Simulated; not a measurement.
# Cr3Rh: magnetic states

The task, for Cr3Rh: find which magnetic order is lowest.

Program: an electronic-structure code. Level of theory: DFT PBE, scalar-relativistic, plane waves, PAW for the base; runs at other levels say so in their headings and inputs. These are calculated values, not measurements.

## 1. The structure to begin with

The structure is cubic, space group Fm-3m (No. 225). Conventional cell: a = 5.925 Å, b = 5.925 Å, c = 5.925 Å, α = 90.00°, β = 90.00°, γ = 90.00°. Cr (site symmetry -43m) has 4 Cr at 2.57 Å and 4 Rh at 2.57 Å as nearest neighbours. Cr (site symmetry m-3m) is surrounded by 8 Cr at 2.57 Å. Rh (site symmetry m-3m) is surrounded by 8 Cr at 2.57 Å.

Structure file:

```
Cr Rh
1.0
     0.00000    2.96239    2.96239
     2.96239    0.00000    2.96239
     2.96239    2.96239    0.00000
Cr Rh
3 1
Direct
  0.25000 0.25000 0.25000
  0.75000 0.75000 0.75000
  0.50000 0.50000 0.50000
  0.00000 0.00000 0.00000
```

This cell was relaxed beforehand with the same method: volume 13.00 Å³/atom, gap on the mesh none (metal), site moments up to 2.0 μB.

The structure is invented: a known structure type filled with these elements, not a reported compound.

## 2. Start: no spin polarisation, with r2SCAN

File input.yaml:

```yaml
crystal:
  lattice:
    - [0.0, 2.9623899571, 2.9623899571]
    - [2.9623899571, 0.0, 2.9623899571]
    - [2.9623899571, 2.9623899571, 0.0]
  atoms:
    - { symbol: Cr, position: [0.25, 0.25, 0.25] }
    - { symbol: Cr, position: [0.75, 0.75, 0.75] }
    - { symbol: Cr, position: [0.5, 0.5, 0.5] }
    - { symbol: Rh, position: [0.0, 0.0, 0.0] }
basis:
  ecutwfc: 500
kpoints:
  mp_grid: { grid: [12, 12, 12] }
hamiltonian:
  xc: r2scan
scf:
  occupations: { method: gaussian, width: 0.1 }
  lower_state_search: "off"
output:
  forces: true
  stress: true
  eigenvalues: true
  write_density: true
  write_potential: true
  elf: true
  volumetric_format: npy
```

Started as:

```sh
$ dft run input.yaml --threads 1 --pin off --max-ram 2560MiB --backend cpu --events-out ev --progress --plain --runs-dir out
```

What it wrote, cut to the lines that bear on the results:

```text
Warning: RAYON_NUM_THREADS=1 ignored (pool sized by the plan → 1); use --threads N
[...]
Pseudopotentials: kind: paw
Pseudopotential: Cr, paw, valence charge 14, recommended cutoff 500 eV (meta_gga), Cr.paw
Pseudopotential: Rh, paw, valence charge 17, recommended cutoff 500 eV (meta_gga), Rh.paw
Functional definition: r2SCAN
[...]
Crystal: 4 atoms, lattice volume = 51.994 Å³
Basis set: ecut = 500 eV, 1363 PW (Γ), exchange–correlation on 128×128×128 points (64 copies of the dense FFT grid, shifted against one another)
Bands: 36, of which v1, the nominal top of the filled ones, is band 30 counted from 1 (29 counted from 0)
Symmetry: 48 space group operations
[...]
SCF converged after 10 iterations
Free energy (F): -16561.494269 eV
[...]
E sigma→0 (E₀):  -16561.468299 eV
Entropy (-TS):   -0.051941 eV (-12.985 meV/atom)
Fermi energy:    18.800333 eV
[...]
--- Forces (eV/Å), atoms counted from 1 ---
  atom   1  Cr     0.00000000     0.00000000     0.00000000
  atom   2  Cr     0.00000000     0.00000000     0.00000000
  atom   3  Cr     0.00000000    -0.00000000     0.00000000
  atom   4  Rh    -0.00000000     0.00000000    -0.00000000
[...]
--- Stress (GPa, compression-positive) ---
      -15.781406      -0.000000       0.000000
       -0.000000     -15.781406       0.000000
        0.000000      -0.000000     -15.781406
  P = ⅓ Tr σ = -15.7814 GPa (-157.814 kbar)
--- Band table (eV; the first three rows and the last of 72) ---
[...]
```

Wall time 34 s (1 thread of Intel Xeon at 2.50GHz (Skylake/Cascade Lake), shared host); peak memory 0.58 GiB.

The maps below are laid out on this run's own conventional cell (a, b, c = 5.925, 5.925, 5.925 Å).

Density in a lattice plane of the grid's cell (edges 5.92 and 5.92 Å, at 0.000 of the third edge), which holds Cr and Rh.

Ten even steps from ' ' (0.23 e/Å³) to '@' (21.00 e/Å³):
```
++==::              ::==**==::              ::==
::..                  ......                ....
                                                
                                                
                                                
                                                
                                                
....                  ..::....                ..
**==::              ::==++==::              ::==
@@##--            ..--++##++--..            --##
**==::              ::==++==::              ::==
....                ....::..                  ..
                                                
                                                
                                                
                                                
                                                
::....                ......                  ..
++==::              ::==**==::              ::==
##++--..            --##@@##--            ..--++
```
Columns run along the first of these edges and rows up along the second, over one cell in 24 and 20 even steps from the bottom left corner. Atoms in the plane (fractional): Cr at (0.00, 0.50), Cr at (0.50, 0.00), Rh at (0.00, 0.00), Rh at (0.50, 0.50).

ELF in the same plane.

Values, 12 rows by 12 columns:
```
0.70 0.56 0.24 0.40 0.16 0.45 0.68 0.45 0.16 0.40 0.24 0.56
0.24 0.24 0.35 0.43 0.41 0.16 0.06 0.16 0.41 0.43 0.35 0.24
0.34 0.40 0.43 0.38 0.43 0.40 0.34 0.40 0.43 0.38 0.43 0.40
0.06 0.16 0.41 0.43 0.35 0.24 0.24 0.24 0.35 0.43 0.41 0.16
0.68 0.45 0.16 0.40 0.24 0.56 0.70 0.56 0.24 0.40 0.16 0.45
0.94 0.68 0.06 0.34 0.24 0.70 0.77 0.70 0.24 0.34 0.06 0.68
0.68 0.45 0.16 0.40 0.24 0.56 0.70 0.56 0.24 0.40 0.16 0.45
0.06 0.16 0.41 0.43 0.35 0.24 0.24 0.24 0.35 0.43 0.41 0.16
0.34 0.40 0.43 0.38 0.43 0.40 0.34 0.40 0.43 0.38 0.43 0.40
0.24 0.24 0.35 0.43 0.41 0.16 0.06 0.16 0.41 0.43 0.35 0.24
0.70 0.56 0.24 0.40 0.16 0.45 0.68 0.45 0.16 0.40 0.24 0.56
0.77 0.70 0.24 0.34 0.06 0.68 0.94 0.68 0.06 0.34 0.24 0.70
```
Columns run along the first of these edges and rows up along the second, over one cell in 12 and 12 even steps from the bottom left corner. Atoms in the plane (fractional): Cr at (0.00, 0.50), Cr at (0.50, 0.00), Rh at (0.00, 0.00), Rh at (0.50, 0.50).

Both are smooth fields of the valence electrons: close to the nuclei they are not physical.

This run gives -4140.3671 eV/atom at zero smearing, pressure -15.78 GPa and no gap on the mesh.

(Continued in part 2 of 3.)
